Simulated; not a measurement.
**SnPb3S4: properties of a relaxed candidate**

The task, for SnPb3S4: compute bands, density of states and charges, tighten the relaxation, test it by its phonons and locate the band edges and the effective masses.

Method: DFT PBE, scalar-relativistic, plane waves, PAW.

## (1) Starting point

Symmetry: Fmm2, No. 42, orthorhombic system. The conventional cell has a = 8.484 Å, b = 11.947 Å, c = 8.488 Å, α = 90.00°, β = 90.00°, γ = 90.00°. Around Sn (site symmetry mm2) lie 4 S at 2.71 to 2.97 Å. Around Pb (site symmetry 2) lie 6 S at 2.98 to 3.03 Å. Pb (site symmetry mm2) is surrounded by 6 S at 2.97 to 3.04 Å. S (site symmetry m) is surrounded by 1 Sn at 2.71 Å and 4 Pb at 2.97 to 3.04 Å. S (site symmetry m) is surrounded by 1 Sn at 2.97 Å and 5 Pb at 2.98 to 3.03 Å.

Structure file:

```
Sn Pb S
1.0
     0.00000    5.97357    4.24423
     4.24177    0.00000    4.24423
     4.24177    5.97357    0.00000
Sn Pb S
1 3 4
Direct
  0.48380 0.48380 0.51620
  0.74528 0.74528 0.75472
  0.24528 0.24528 0.25472
  0.99409 0.99409 0.00591
  0.49989 0.03192 0.50011
  0.25146 0.74752 0.25248
  0.03192 0.49989 0.96808
  0.74752 0.25146 0.74854
```

The cell was relaxed beforehand at this level, from a generated guess; it needn't be the stable form of this composition. At a tolerance of 0.02 Å it has space group Fmm2 (No. 42); it has 26.89 Å³/atom, an uncorrected energy of -0.52 eV/atom over the elements.

## (2) Electronic structure at the relaxed geometry

File input.yaml:

```yaml
crystal:
  lattice:
    - [0.0, 5.9735704354, 4.2442260285]
    - [4.2417686592, 0.0, 4.2442260285]
    - [4.2417686592, 5.9735704354, 0.0]
  atoms:
    - { symbol: Sn, position: [0.4837955622, 0.4837955622, 0.5162044378] }
    - { symbol: Pb, position: [0.7452781329, 0.7452781329, 0.7547218671] }
    - { symbol: Pb, position: [0.2452781329, 0.2452781329, 0.2547218671] }
    - { symbol: Pb, position: [0.9940911333, 0.9940911333, 0.0059088667] }
    - { symbol: S, position: [0.4998873065, 0.0319245611, 0.5001126935] }
    - { symbol: S, position: [0.2514645036, 0.7475209582, 0.2524790418] }
    - { symbol: S, position: [0.0319245611, 0.4998873065, 0.9680754389] }
    - { symbol: S, position: [0.7475209582, 0.2514645036, 0.7485354964] }
basis:
  ecutwfc: 420
kpoints:
  mp_grid: { grid: [8, 8, 8] }
  band_path:
    path:
      - [[0.0, 0.0, 0.0], [0.5, 0.0, 0.5], [0.5, 0.37365387, 0.87365387]]
      - [[0.5, 0.62634613, 0.12634613], [0.5, 0.5, 0.0], [0.75057397, 0.5, 0.25057397]]
      - [[0.24942603, 0.5, 0.74942603], [0.0, 0.5, 0.5], [0.12591307, 0.62591307, 0.5]]
      - [[0.87408693, 0.37408693, 0.5], [0.5, 0.0, 0.5]]
    npoints: 14
hamiltonian:
  xc: pbe
scf:
  occupations: { method: gaussian, width: 0.01 }
  n_extra_bands: 20
output:
  forces: true
  stress: true
  eigenvalues: true
  populations: true
  dos: { projected: true, de: 0.02, nscf_kmesh: { grid: [10, 10, 10] } }
  bader: true
  write_density: true
  write_potential: true
  elf: true
  volumetric_format: npy
```

Command:

```console
$ dft run input.yaml --threads 4 --pin off --max-ram 8192MiB --backend cpu --events-out ev --progress --plain --runs-dir out
```

The log of the run:

```text
Warning: RAYON_NUM_THREADS=4 ignored (pool sized by the plan → 4); use --threads N
scf.n_extra_bands = 20 over 40 filled bands (N_el = 80.0): the run solves 60 bands
Engine: dft, x86_64-unknown-linux-gnu
Pseudopotentials: kind: paw
Pseudopotential: Sn, paw, valence charge 14, recommended cutoff 420 eV (normal), Sn.paw
Pseudopotential: Pb, paw, valence charge 14, recommended cutoff 420 eV (normal), Pb.paw
Pseudopotential: S, paw, valence charge 6, recommended cutoff 420 eV (normal), S.paw
Functional definition: PBE
  parameter kappa = 0.804
  parameter beta = 0.06672455060314922
  exchange = pbe_x(kappa = kappa, mu = beta*pi^2/3)
  correlation = pbe_c(beta = beta)
Crystal: 8 atoms, lattice volume = 215.085 Å³
Basis set: ecut = 420 eV, 4187 PW (Γ), exchange–correlation on 100×90×100 points (8 copies of the dense FFT grid, shifted against one another)
Bands: 60, of which v1, the nominal top of the filled ones, is band 40 counted from 1 (39 counted from 0)
Symmetry: 4 space group operations
Space group: Fmm2 (ITA 42), of the structure as read, at distance tolerance 6.0e-5 Å
k-points: 95 of 512 (time reversal used)
Non-local potential: Sn, projectors of the file, l = 0: 2, l = 1: 2, l = 2: 2, l = 3: 2
Non-local potential: Pb, projectors of the file, l = 0: 2, l = 1: 2, l = 2: 2, l = 3: 2
Non-local potential: S, projectors of the file, l = 0: 2, l = 1: 2, l = 2: 2
PAW form: soft (Blöchl's): semilocal exchange-correlation on the pseudo side does not see the compensation charge
PAW one-centre angular grid: Sn, 590 points (default); XC on 64 Gauss nodes
PAW one-centre angular grid: Pb, 590 points (default); XC on 64 Gauss nodes
PAW one-centre angular grid: S, 110 points (default); XC on 64 Gauss nodes
Initial density: superposition of atomic densities (neutral atoms: chi_scale 0, normalization atom), corrected by the library's trained network
Initial wavefunctions: pseudopotential atomic-orbital guess
Functional: x = pbe(κ = 0.804, μ = 0.2195149727645171), c = pbe(β = 0.06672455060314922)
SCF iter   1: F=—  HF=-45355.819279 eV  |F-HF|=—  |Δ(HF+E_count)|=         —  Δρ=1.08e-3  dr2=3.87e-3  ethr=1.77e-3  ⟨swp⟩=6.2  Hψ=24654  notcnv=0  defer=722
preconditioner: auto → Resta (q_TF=auto, 2.314 Å⁻¹)  ε∞=2.8  [insulator: Δε(μ)=0.066 eV  Ē_g=16.829 eV  σ=0.010 eV  W_gap=1.00  n_scr=36 (ndim 8)  ℏωp=22.6 eV  f_vac=0.002  D(μ)=0.00/eV (n_scr^D=0)  ε∞_Penn≈2.8]
SCF iter   2: F=—  HF=-45355.815599 eV  |F-HF|=—  |Δ(HF+E_count)|=   3.68e-3  Δρ=6.94e-4  dr2=1.38e-3  ethr=4.84e-6  ⟨swp⟩=2.5  Hψ=11029  notcnv=0  defer=1355
SCF iter   3: F=—  HF=-45355.815569 eV  |F-HF|=—  |Δ(HF+E_count)|=   2.98e-5  Δρ=2.08e-4  dr2=1.33e-4  ethr=1.73e-6  ⟨swp⟩=2.0  Hψ=8688  notcnv=0  defer=1355
SCF iter   4: F=—  HF=-45355.815560 eV  |F-HF|=—  |Δ(HF+E_count)|=   8.60e-6  Δρ=8.70e-5  dr2=1.17e-5  ethr=1.67e-7  ⟨swp⟩=2.0  Hψ=7961  notcnv=0  defer=1355
SCF iter   5: F=—  HF=-45355.815576 eV  |F-HF|=—  |Δ(HF+E_count)|=   1.62e-5  Δρ=1.02e-5  dr2=2.89e-7  ethr=1.46e-8  ⟨swp⟩=2.0  Hψ=8143  notcnv=0  defer=1355
SCF iter   6: F=-45355.815577 eV  HF=-45355.815577 eV  |F-HF|=3.67e-9  |Δ(HF+E_count)|=   3.11e-7  Δρ=4.63e-6  dr2=4.09e-8  ethr=1.25e-10  ⟨swp⟩=22.3  Hψ=54648  notcnv=0
SCF 1 converged in 6 iterations: F = -45355.815577 eV  dr2 = 4.09e-8
NSCF: frozen V_eff on 102 k-points
NSCF: frozen V_eff on 171 k-points
SCF converged after 6 iterations
Free energy (F): -45355.815577 eV
Harris-Foulkes:  -45355.815577 eV  (|F-HF|=3.67e-9)
Internal energy: -45355.815577 eV  (E = F + TS)
E sigma→0 (E₀):  -45355.815577 eV
Fermi energy:    8.158298 eV
--- Per-component energies (eV) ---
  E_band       = -312.014816
  E_kinetic    = 1468.348026
  E_local      = -4886.842070  (includes V_loc(G=0)·N_el)
  E_nonlocal   = 1130.978805
  E_hartree    = 2089.192026
  E_xc         = -1434.473115
  E_vxc        = -843.314130  (∫ρ·V_xc dr)
  E_paw        = -37742.577501  (= ΣΔE_a)
  E_vpaw       = -1359.579931  (= ΣTr[D̂ρ^β])
  E_aug_tail   = 0.000152  (compensation charges beyond the density's cutoff)
  E_ewald      = -5980.441900
  E_smearing   = -0.000000  (= −TS)
  E_closure    = 0.000000  (closes the sum)
  Σ components = -45355.815577   (vs F -45355.815577, Δ=0.00e0)
--- Forces (eV/Å), atoms counted from 1 ---
  atom   1  Sn     0.00000000     0.00000000    -0.00188195
  atom   2  Pb     0.00000000     0.00000000     0.00065042
  atom   3  Pb     0.00000000     0.00000000     0.00065042
  atom   4  Pb     0.00000000     0.00000000    -0.00060102
  atom   5  S      0.00443729    -0.00000000     0.00117801
  atom   6  S      0.00000000     0.00153621    -0.00057424
  atom   7  S     -0.00443729     0.00000000     0.00117801
  atom   8  S      0.00000000    -0.00153621    -0.00057424
  max |Σ_I F_I| component: 2.54e-5 eV/Å
--- Stress (GPa, compression-positive) ---
        0.027254       0.000000       0.000000
        0.000000       0.015105       0.000000
        0.000000       0.000000       0.005727
  P = ⅓ Tr σ = 0.0160 GPa (0.160 kbar)
--- Band table (eV; the first three rows and the last of 95) ---
  k-point 0: bands = ["-13.4712", "-13.4616", "-13.4526", "-13.4474", "-13.4316", "-9.1410", "-9.1230", "-9.1103", "-9.0721", "-9.0683", "-9.0652", "-9.0551", "-9.0486", "-9.0378", "-9.0373", "-9.0357", "-9.0198", "-9.0169", "-9.0168", "-8.9951", "-5.5612", "-4.1446", "-4.1062", "-3.9792", "-0.0872", "0.1645", "0.9404", "2.3304", "2.7889", "3.5578", "3.5597", "3.5753", "3.6426", "4.4837", "4.5758", "5.7021", "5.7331", "5.7474", "6.7472", "6.9981", "9.8178", "9.9966", "11.3247", "12.2486", "12.3773", "12.4075", "12.4661", "12.7371", "12.7472", "12.7554", "13.2340", "13.2395", "13.3203", "14.4176", "14.5933", "14.7255", "15.7066", "15.7574", "15.7852", "15.8128"]
  k-point 1: bands = ["-13.4712", "-13.4616", "-13.4524", "-13.4474", "-13.4316", "-9.1383", "-9.1169", "-9.1097", "-9.0714", "-9.0685", "-9.0650", "-9.0539", "-9.0491", "-9.0372", "-9.0364", "-9.0353", "-9.0217", "-9.0186", "-9.0171", "-8.9975", "-5.5103", "-4.1801", "-4.1153", "-4.0146", "-0.1505", "0.0892", "0.8012", "2.1403", "2.9290", "3.4438", "3.6739", "3.8136", "4.0419", "4.4541", "4.8253", "5.6553", "5.7309", "5.9485", "6.6091", "6.8724", "9.8999", "10.0602", "11.3516", "11.9753", "12.0577", "12.2169", "12.4014", "12.4303", "12.5424", "12.6325", "12.7998", "13.1226", "13.4927", "14.2502", "14.8071", "14.8541", "15.1698", "15.2624", "16.2258", "16.3399"]
  k-point 2: bands = ["-13.4710", "-13.4616", "-13.4518", "-13.4474", "-13.4316", "-9.1312", "-9.1077", "-9.1009", "-9.0709", "-9.0688", "-9.0634", "-9.0507", "-9.0490", "-9.0402", "-9.0345", "-9.0317", "-9.0271", "-9.0229", "-9.0177", "-9.0043", "-5.3615", "-4.2942", "-4.1442", "-4.0976", "-0.2508", "-0.0548", "0.5121", "1.7447", "3.2889", "3.4371", "4.0171", "4.2232", "4.3697", "4.8526", "5.4388", "5.5497", "5.7328", "6.1808", "6.3973", "6.7228", "10.0227", "10.3080", "10.6540", "11.3201", "11.5168", "11.7574", "11.8595", "12.0071", "12.1318", "12.3534", "12.5739", "12.7944", "13.9098", "14.0209", "14.6960", "14.8274", "15.3264", "15.5304", "16.8519", "16.9866"]
  k-point 94: bands = ["-13.4702", "-13.4617", "-13.4494", "-13.4475", "-13.4317", "-9.0894", "-9.0822", "-9.0808", "-9.0729", "-9.0686", "-9.0667", "-9.0571", "-9.0462", "-9.0399", "-9.0367", "-9.0327", "-9.0249", "-9.0206", "-9.0191", "-9.0128", "-4.6589", "-4.4721", "-4.4092", "-4.3931", "-0.9197", "-0.7133", "-0.3478", "0.7536", "4.0484", "4.3906", "5.5545", "5.8934", "5.9416", "6.0603", "6.0607", "6.0894", "6.8967", "7.0738", "7.6622", "8.1009", "8.1872", "8.2733", "9.1359", "9.3207", "9.7187", "9.8042", "9.8648", "9.9949", "10.0973", "10.4689", "11.7311", "12.2650", "15.7745", "16.0225", "16.1630", "16.2342", "16.3410", "16.5049", "17.3707", "17.5480"]
--- Löwdin populations: 8 sites ---
  site symbol       q [e]
     0     Sn     13.5493
     1     Pb     13.4604
     2     Pb     13.4604
     3     Pb     13.4663
     4      S      6.4466
     5      S      6.4702
     6      S      6.4466
     7      S      6.4702
  spilling = 0.002876 (of n_electrons = 80.000000)
--- Bader charges: 8 sites ---
  site symbol  charge [e]  shift [e]
     0     Sn      0.9830     0.0004
     1     Pb      1.0115     0.0000
     2     Pb      1.0115     0.0000
     3     Pb      1.0025     0.0000
     4      S     -0.9992     0.0002
     5      S     -1.0050     0.0000
     6      S     -0.9992     0.0002
     7      S     -1.0050     0.0000
  estimated error of the sums over rays = 3.2e-4 e
```

Run time: 2.6 min. Hardware: 4 threads of AMD EPYC 7R43 (Zen 3), shared host; peak memory 1.8 GiB.

Site by site:

```
atom  Löwdin electrons  Bader charge (e)  Bader volume (Å³)
 Sn1             13.55             +0.98               24.6
 Pb2             13.46             +1.01               25.4
 Pb3             13.46             +1.01               25.4
 Pb4             13.47             +1.00               25.6
  S5              6.45             -1.00               28.5
  S6              6.47             -1.00               28.6
  S7              6.45             -1.00               28.5
  S8              6.47             -1.00               28.6
```

The Löwdin counts miss 0.23 of the 80 electrons, which the atomic orbitals do not span, so they are no charges.

bands.tsv at the labelled points (eV, zero at the valence-band top; the bands nearest the gap):

| point | band 37 | band 38 | band 39 | band 40 | band 41 | band 42 | band 43 | band 44 |
| --- | --- | --- | --- | --- | --- | --- | --- | --- |
| Γ | -2.40 | -2.38 | -1.38 | -1.13 | 1.69 | 1.87 | 3.19 | 4.12 |
| Y | -3.02 | -3.02 | -2.05 | -1.71 | 2.00 | 2.07 | 3.42 | 3.47 |
| C0 | -1.57 | -1.34 | -0.90 | -0.47 | 0.53 | 0.56 | 1.47 | 1.63 |
| A0 | -1.57 | -1.34 | -0.90 | -0.47 | 0.53 | 0.56 | 1.47 | 1.63 |
| Z | -1.23 | -1.06 | -0.47 | -0.03 | 0.06 | 0.14 | 1.01 | 1.19 |
| B0 | -1.27 | -0.92 | -0.90 | -0.42 | 0.51 | 0.63 | 0.75 | 0.91 |
| D0 | -1.27 | -0.92 | -0.90 | -0.42 | 0.51 | 0.63 | 0.75 | 0.91 |
| T | -1.30 | -1.10 | -0.57 | 0.00 | 0.19 | 0.22 | 0.98 | 1.13 |
| G0 | -1.57 | -1.50 | -0.93 | -0.46 | 0.61 | 0.61 | 1.53 | 1.56 |
| H0 | -1.57 | -1.50 | -0.93 | -0.46 | 0.61 | 0.61 | 1.53 | 1.56 |
| Y | -3.02 | -3.02 | -2.05 | -1.71 | 2.00 | 2.07 | 3.42 | 3.47 |

Highest filled and lowest empty level along the path:

```
distance (1/Å)  highest filled (eV)  lowest empty (eV)
          0.00                -1.13               1.69
          0.15                -1.71               2.40
          0.30                -1.47               2.27
          0.45                -1.44               1.76
          0.60                -1.68               1.97
          0.76                -1.43               1.66
          0.92                -0.99               1.13
          1.08                -0.47               0.53
          1.12                -0.34               0.39
          1.17                -0.19               0.22
          1.23                -0.07               0.09
          1.29                -0.05               0.08
          1.36                -0.23               0.24
          1.44                -0.37               0.40
          1.51                -0.42               0.50
          1.57                -0.40               0.49
          1.64                -0.29               0.34
          1.72                -0.12               0.22
          1.79                 0.00               0.19
          1.85                -0.07               0.25
          1.90                -0.20               0.37
          1.95                -0.37               0.53
          2.02                -0.59               0.74
          2.18                -1.11               1.31
          2.33                -1.51               1.78
          2.49                -1.70               1.99
```

States per cell in windows of 1 eV, from dos.tsv and pdos.tsv (zero at the valence-band top):

```csv
from,to,total,Sn 5p,Pb 6s,Pb 6p,S 3p
-8,-7,2.09,0.01,1.01,0.02,0.38
-7,-6,1.32,0.01,0.09,0.02,0.32
-6,-5,0.26,0.03,0.01,0.08,0.13
-5,-4,3.11,0.30,0.05,0.86,1.83
-4,-3,6.86,0.47,0.11,1.37,4.75
-3,-2,7.86,0.29,0.20,0.88,6.26
-2,-1,4.80,0.17,0.55,0.38,3.39
-1,0,1.13,0.09,0.07,0.07,0.68
0,1,0.87,0.13,0.01,0.48,0.09
1,2,4.46,0.74,0.05,2.58,0.47
2,3,5.73,1.07,0.04,3.21,0.90
3,4,8.46,1.21,0.03,3.93,1.88
4,5,4.52,0.72,0.01,1.89,1.31
5,6,2.46,0.15,0.00,0.46,0.22
```

A further 53 or so states lie below the table's range.

Axes a, b and c in the maps are those of this run's conventional cell (a, b, c = 8.484, 11.947, 8.488 Å).

Density in a lattice plane of the grid's cell (edges 8.48 and 8.49 Å, at 0.000 of the third edge), which holds Sn and Pb and S.

Values in e/Å³, 12 rows by 12 columns:
```
 2.79  0.81  0.18  0.23  0.25  0.82  4.12  0.82  0.25  0.23  0.18  0.81
 0.16  0.15  0.52  1.07  0.88  0.27  0.19  0.27  0.88  1.07  0.52  0.15
 0.04  0.10  0.74  0.32  1.06  0.23  0.06  0.23  1.06  0.31  0.74  0.10
 0.10  0.10  0.29  0.75  0.51  0.16  0.13  0.16  0.51  0.75  0.29  0.10
 1.15  0.38  0.10  0.10  0.14  0.61  1.93  0.61  0.14  0.10  0.10  0.38
14.91  2.05  0.13  0.05  0.14  2.32 10.17  2.32  0.14  0.05  0.13  2.05
 4.12  0.82  0.25  0.23  0.18  0.81  2.79  0.81  0.18  0.23  0.25  0.82
 0.19  0.27  0.88  1.07  0.52  0.15  0.16  0.15  0.52  1.07  0.88  0.27
 0.06  0.23  1.06  0.31  0.74  0.10  0.04  0.10  0.74  0.32  1.06  0.23
 0.13  0.16  0.51  0.75  0.29  0.10  0.10  0.10  0.29  0.75  0.51  0.16
 1.93  0.61  0.14  0.10  0.10  0.38  1.15  0.38  0.10  0.10  0.14  0.61
10.17  2.32  0.14  0.05  0.13  2.05 14.91  2.05  0.13  0.05  0.14  2.32
```
Columns run along the first of these edges and rows up along the second, over one cell in 12 and 12 even steps from the bottom left corner. Atoms in the plane (fractional): Sn at (0.00, 0.48), Sn at (0.50, 0.98), Pb at (0.00, 0.99), Pb at (0.50, 0.49), S at (0.27, 0.77), S at (0.77, 0.27), S at (0.23, 0.27), S at (0.73, 0.77).

ELF in the same plane.

Ten even steps from ' ' (0.00) to '@' (0.86):
```
  ..==--::::----------      ----------::::--==..
======::==##%%%%**==----::----==**%%%%##==::====
----::==%%@@@@@@@@##==::::::==##@@@@@@@@%%==::--
....::##@@%%::--@@@@**::..::**@@@@--::%%@@##::..
    --%%@@##  ..%%@@##::  ::##@@%%..  ##@@%%--  
....::**@@@@%%@@@@%%==..  ..==%%@@@@%%@@@@**::..
++==::::**@@@@@@%%++::::::::::++%%@@@@@@**::::==
++++==--::--++++--::--======--::--++++--::--==++
..::====::..  ....--==::..::==--....  ..::====::
    --==::..    ::====      ====::    ..::==--  
    ----------::::--==..  ..==--::::----------  
::----==**%%%%##==::==========::==##%%%%**==----
::::==##@@@@@@@@%%==::------::==%%@@@@@@@@##==::
..::**@@@@--::%%@@##::......::##@@%%::--@@@@**::
  ::##@@%%..  ##@@%%--      --%%@@##  ..%%@@##::
  ..==%%@@@@%%@@@@**::......::**@@@@%%@@@@%%==..
::::::++%%@@@@@@**::::==++==::::**@@@@@@%%++::::
====--::--++++--::--==++++++==--::--++++--::--==
..::==--....  ..::====::..::====::..  ....--==::
    ====::    ..::==--      --==::..    ::====  
```
Columns run along the first of these edges and rows up along the second, over one cell in 24 and 20 even steps from the bottom left corner. Atoms in the plane (fractional): Sn at (0.00, 0.48), Sn at (0.50, 0.98), Pb at (0.00, 0.99), Pb at (0.50, 0.49), S at (0.27, 0.77), S at (0.77, 0.27), S at (0.23, 0.27), S at (0.73, 0.77).

Both are smooth fields of the valence electrons: close to the nuclei they are not physical.

Maxima of ELF outside the ion cores: 0.87 in the shell around S, 0.8 Å from S; 0.50 beside Sn, off the lines to its neighbours, 1.4 Å from Sn.

## (3) A run with other settings

File input.yaml:

```yaml
crystal:
  lattice:
    - [0.0, 5.9735704354, 4.2442260285]
    - [4.2417686592, 0.0, 4.2442260285]
    - [4.2417686592, 5.9735704354, 0.0]
  atoms:
    - { symbol: Sn, position: [0.4837955622, 0.4837955622, 0.5162044378] }
    - { symbol: Pb, position: [0.7452781329, 0.7452781329, 0.7547218671] }
    - { symbol: Pb, position: [0.2452781329, 0.2452781329, 0.2547218671] }
    - { symbol: Pb, position: [0.9940911333, 0.9940911333, 0.0059088667] }
    - { symbol: S, position: [0.4998873065, 0.0319245611, 0.5001126935] }
    - { symbol: S, position: [0.2514645036, 0.7475209582, 0.2524790418] }
    - { symbol: S, position: [0.0319245611, 0.4998873065, 0.9680754389] }
    - { symbol: S, position: [0.7475209582, 0.2514645036, 0.7485354964] }
basis:
  ecutwfc: 420
kpoints:
  mp_grid: { grid: [8, 8, 8] }
hamiltonian:
  xc: pbe
scf:
  max_iter: 60
output:
  forces: true
  eigenvalues: true
  stress: true
```

Command:

```console
$ dft run input.yaml --threads 4 --pin off --max-ram 8192MiB --backend cpu --events-out ev --progress --plain --runs-dir out
```

The log of the run:

```text
Error: YAML parse error: `scf.occupations.method` is required: fixed only where the cell keeps a band gap throughout the run, explicit beside scf.occupations.values (under evaluate: without them), else a smearing such as fermi_dirac (scf.occupations.width is optional; its entry in the input reference gives the default)
```

It took 0.06 s on 4 threads of AMD EPYC 7R43 (Zen 3), shared host; peak memory 0.028 GiB.

## (4) Reading the log

The program refused the input before any cycle. Its message: «`scf.occupations.method` is required: fixed only where the cell keeps a band gap throughout the run, explicit beside scf.occupations.values (under evaluate: without them) ...»

Look at the input: scf.occupations.method is missing; scf.occupations.width is missing. A block that this kind of run needs isn't there.

Fix: set scf.occupations.method to gaussian and scf.occupations.width to 0.01.

[end of part 1 of 3]
